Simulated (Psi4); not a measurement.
**CHClFNSi (SMILES FC1=N[SiH]1Cl) at TPSS/6-31G(d) (spherical functions)**

What is the vertical ionisation energy of CHClFNSi at TPSS/6-31G* (spherical functions)? 

The results are computed with Psi4 1.11.

1 further run of the same task is left out (it didn't finish).

## (1) The structure to begin with

The species is CHClFNSi (6 atoms), meant as a singlet with charge 0. As SMILES, `FC1=N[SiH]1Cl`. Geometry: relaxed at PBE0-D4/def2-TZVP.

Bond lengths: F1–C2 1.310 Å, C2–N3 1.270 Å, C2–Si4 1.756 Å, N3–Si4 1.774 Å, Si4–Cl5 2.023 Å, Si4–H6 1.469 Å. Angles: F1–C2–N3 128.1°, F1–C2–Si4 162.2°, N3–C2–Si4 69.7°, C2–N3–Si4 68.1°, C2–Si4–N3 42.2°, C2–Si4–Cl5 123.2°, N3–Si4–Cl5 119.8°, C2–Si4–H6 125.2°, N3–Si4–H6 120.9°, Cl5–Si4–H6 109.4°.

## (2) Energy and gradient at TPSS/6-31G(d) (spherical functions)

calc.py

```python
import psi4

psi4.set_memory('2200 MB')
psi4.set_num_threads(1)
psi4.core.set_output_file('psi4.out', False)

mol = psi4.geometry("""
F      0.158300    -2.281300    -0.638700
C      0.216600    -1.043700    -0.212100
N      1.240300    -0.391700     0.161000
Si    -0.233900     0.593200     0.234800
Cl    -0.525700     2.070200    -1.116500
H     -0.813600     0.989400     1.525400
symmetry c1
""")

options = {'basis': '6-31G*', 'puream': True, 'e_convergence': 1e-09, 'd_convergence': 1e-08, 'scf_type': 'pk', 'dft_radial_points': 99, 'dft_spherical_points': 590}
psi4.set_options(options)

energy_value = psi4.gradient('TPSS')
print('gradient / Eh bohr^-1')
print(energy_value.np.round(6))
for k, v in sorted(psi4.core.scalar_variables().items()):
    print(f'{k:45s} {v:18.10f}')
```

The run is started by

```sh
$ python calc.py
```

psi4.out:

```text
[...]
  Running in c1 symmetry.
[...]
  Nuclear repulsion =  257.916144657430209
[...]
  Multiplicity = 1
[...]
  Nalpha       = 27
  Nbeta        = 27
[...]
    Number of basis functions: 80
[...]
   @RKS iter   1:  -942.72402824880669    2.52278e-01   9.41578e-03 ADIIS/DIIS
[...]
   @RKS iter  14:  -943.00712343290184   -4.54747e-13   1.31626e-09 DIIS
[...]
    Orbital Energies [Eh]
    ---------------------
    Doubly Occupied:
       1A   -101.006550     2A    -65.751428     3A    -24.472264
       4A    -14.135343     5A    -10.127074     6A     -9.262257
       7A     -7.040315     8A     -7.033516     9A     -7.032845
      10A     -5.184579    11A     -3.560972    12A     -3.559289
      13A     -3.557386    14A     -1.187178    15A     -0.896978
      16A     -0.798110    17A     -0.567230    18A     -0.518829
      19A     -0.450043    20A     -0.445059    21A     -0.408085
      22A     -0.390170    23A     -0.348458    24A     -0.329331
      25A     -0.310663    26A     -0.307672    27A     -0.231586
[...]
  @RKS Final Energy:  -943.00712343290184
   => Energetics <=
    Nuclear Repulsion Energy =            257.9161446574302090
    One-Electron Energy =               -1814.6002320696877632
    Two-Electron Energy =                 686.1507950509466127
    DFT Exchange-Correlation Energy =     -72.4738310715908085
    Empirical Dispersion Energy =           0.0000000000000000
    VV10 Nonlocal Energy =                  0.0000000000000000
    Total Energy =                       -943.0071234329018353
[...]
 Multipole Moments:
 ------------------------------------------------------------------------------------
     Multipole            Electronic (a.u.)      Nuclear  (a.u.)        Total (a.u.)
 ------------------------------------------------------------------------------------
 L = 1.  Multiply by 2.5417464519 to convert [e a0] to [Debye]
 Dipole X            :         -0.1732813           -0.4624778           -0.6357592
 Dipole Y            :         -1.2684332            1.4357175            0.1672843
 Dipole Z            :         -2.3708736            2.7001277            0.3292541
 Magnitude           :                                                    0.7352428
[...]
  -Total Gradient:
     Atom            X                  Y                   Z
    ------   -----------------  -----------------  -----------------
       1        0.002570332668     0.019356025251     0.006845335805
       2        0.015719920489     0.002988468153     0.003087606150
       3       -0.031431896831    -0.007858714029    -0.007785104228
       4        0.011604893451    -0.005644081056    -0.008698288117
       5        0.001559304995    -0.008548247200     0.007400282708
       6       -0.000011745762    -0.000330034633    -0.000867740295
[...]
```

On the terminal:

```text
gradient / Eh bohr^-1
[[ 2.5700e-03  1.9356e-02  6.8450e-03]
 [ 1.5720e-02  2.9880e-03  3.0880e-03]
 [-3.1432e-02 -7.8590e-03 -7.7850e-03]
 [ 1.1605e-02 -5.6440e-03 -8.6980e-03]
 [ 1.5590e-03 -8.5480e-03  7.4000e-03]
 [-1.2000e-05 -3.3000e-04 -8.6800e-04]]
CURRENT ENERGY                                   -943.0071234329
CURRENT REFERENCE ENERGY                         -943.0071234329
DD SOLVATION ENERGY                                 0.0000000000
DFT FUNCTIONAL TOTAL ENERGY                      -943.0071234329
DFT TOTAL ENERGY                                 -943.0071234329
DFT VV10 ENERGY                                     0.0000000000
DFT XC ENERGY                                     -72.4738310716
GRID ELECTRONS ALPHA                               27.0000001701
GRID ELECTRONS BETA                                27.0000001701
GRID ELECTRONS TOTAL                               54.0000003401
NUCLEAR REPULSION ENERGY                          257.9161446574
ONE-ELECTRON ENERGY                             -1814.6002320697
PCM POLARIZATION ENERGY                             0.0000000000
PE ENERGY                                           0.0000000000
SCF ITERATION ENERGY                             -943.0071234329
SCF ITERATIONS                                     14.0000000000
SCF TOTAL ENERGY                                 -943.0071234329
TWO-ELECTRON ENERGY                               686.1507950509
XC GRID RADIAL POINTS                              99.0000000000
XC GRID SPHERICAL POINTS                          590.0000000000
XC GRID TOTAL POINTS                           333310.0000000000
```

Run time: 62 s. Hardware: 1 thread of Intel Xeon Platinum 8259CL at 2.50GHz (Skylake/Cascade Lake), shared host; peak memory 1.1 GiB.

## (3) The doublet cation at the same level

chclfnsi.dat

```
memory 2200 MB

molecule {
  1 2
  F      0.158300    -2.281300    -0.638700
  C      0.216600    -1.043700    -0.212100
  N      1.240300    -0.391700     0.161000
  Si    -0.233900     0.593200     0.234800
  Cl    -0.525700     2.070200    -1.116500
  H     -0.813600     0.989400     1.525400
  symmetry c1
}

set reference uks
set puream true
set e_convergence 1e-09
set d_convergence 1e-08
set scf_type pk
set dft_radial_points 99
set dft_spherical_points 590
set maxiter 100

result, w = gradient('tpss/6-31G*', return_wfn=True)
oeprop(w, 'MULLIKEN_CHARGES', 'DIPOLE', 'WIBERG_LOWDIN_INDICES')
```

The run is started by

```sh
$ psi4 -n 1 chclfnsi.dat chclfnsi.out
```

chclfnsi.out:

```text
[...]
  Running in c1 symmetry.
[...]
  Nuclear repulsion =  257.916144657430209
[...]
  Multiplicity = 2
[...]
  Nalpha       = 27
  Nbeta        = 26
[...]
    Number of basis functions: 80
[...]
   @UKS iter   1:  -942.39388912754168    5.82417e-01   8.60535e-03 DIIS/ADIIS
[...]
   @UKS iter  17:  -942.65395167935128   -2.72848e-12   3.65317e-09 DIIS
[...]
   @S^2 Observed:                7.533629981E-01
[...]
  @UKS Final Energy:  -942.65395167935128
   => Energetics <=
    Nuclear Repulsion Energy =            257.9161446574302090
    One-Electron Energy =               -1801.2796324782721058
    Two-Electron Energy =                 672.8187325193646302
    DFT Exchange-Correlation Energy =     -72.1091963778740848
    Empirical Dispersion Energy =           0.0000000000000000
    VV10 Nonlocal Energy =                  0.0000000000000000
    Total Energy =                       -942.6539516793512803
[...]
  -Total Gradient:
     Atom            X                  Y                   Z
    ------   -----------------  -----------------  -----------------
       1        0.020027130773    -0.018604152768    -0.003634080414
       2       -0.053677368784     0.099512799446     0.026402464208
       3        0.008748335437    -0.007275126295    -0.001700313925
       4        0.026110455646    -0.092429658744    -0.018725955736
       5       -0.001610166021     0.011912133542    -0.002639328877
       6        0.000411404529     0.006846551692     0.000277512723
[...]
 Multipole Moments:
 ------------------------------------------------------------------------------------
     Multipole            Electronic (a.u.)      Nuclear  (a.u.)        Total (a.u.)
 ------------------------------------------------------------------------------------
 L = 1.  Multiply by 2.5417464519 to convert [e a0] to [Debye]
 Dipole X            :          0.1627149           -0.4624778           -0.2997629
 Dipole Y            :         -1.6795997            1.4357175           -0.2438822
 Dipole Z            :         -1.9314272            2.7001277            0.7687005
 Magnitude           :                                                    0.8603702
[...]
  Mulliken Charges: (a.u.)
   Center  Symbol    Alpha    Beta     Spin     Total
       1     F     4.58937  4.52110  0.06826 -0.11047
       2     C     2.85478  2.64332  0.21146  0.50189
       3     N     3.83340  3.33356  0.49984 -0.16695
       4    SI     6.71793  6.61542  0.10252  0.66665
       5    CL     8.53951  8.41900  0.12051  0.04149
       6     H     0.46500  0.46760 -0.00260  0.06739
   Total alpha = 27.00000, Total beta = 26.00000, Total charge =  1.00000
  Wiberg Bond Indices using Orthogonal Lowdin Orbitals:
[...]
```

It took 1.7 min on 1 thread of Intel Xeon Platinum 8259CL at 2.50GHz (Skylake/Cascade Lake), shared host; peak memory 1.1 GiB.

## (4) Results

At TPSS/6-31G* (spherical functions):

| quantity | value |
| --- | --- |
| singlet CHClFNSi: total energy | -943.00712 Eh |
| singlet CHClFNSi: dipole moment | 1.87 D |
| singlet CHClFNSi: HOMO energy | -6.30 eV |
| singlet CHClFNSi: LUMO energy | -1.40 eV |
| singlet CHClFNSi: HOMO–LUMO gap | 4.90 eV |
| singlet CHClFNSi: largest force on an atom | 1.713 eV/Å |
| doublet cation: total energy | -942.65395 Eh |
| doublet cation: HOMO energy (highest over α and β) | -14.09 eV |
| doublet cation: LUMO energy (lowest over α and β) | -12.87 eV |
| doublet cation: ⟨S²⟩ | 0.753 |
| doublet cation: largest force on an atom | 5.971 eV/Å |
| vertical ionisation energy (to the doublet cation) | 9.610 eV |

In words: The vertical ionisation energy comes to 9.61 eV (927 kJ/mol). The largest force (singlet CHClFNSi) is 1.71 eV/Å: the shape isn't a stationary point for this species at this level. −ε(HOMO) before ionisation, 6.30 eV, is 3.31 eV below this ionisation energy.
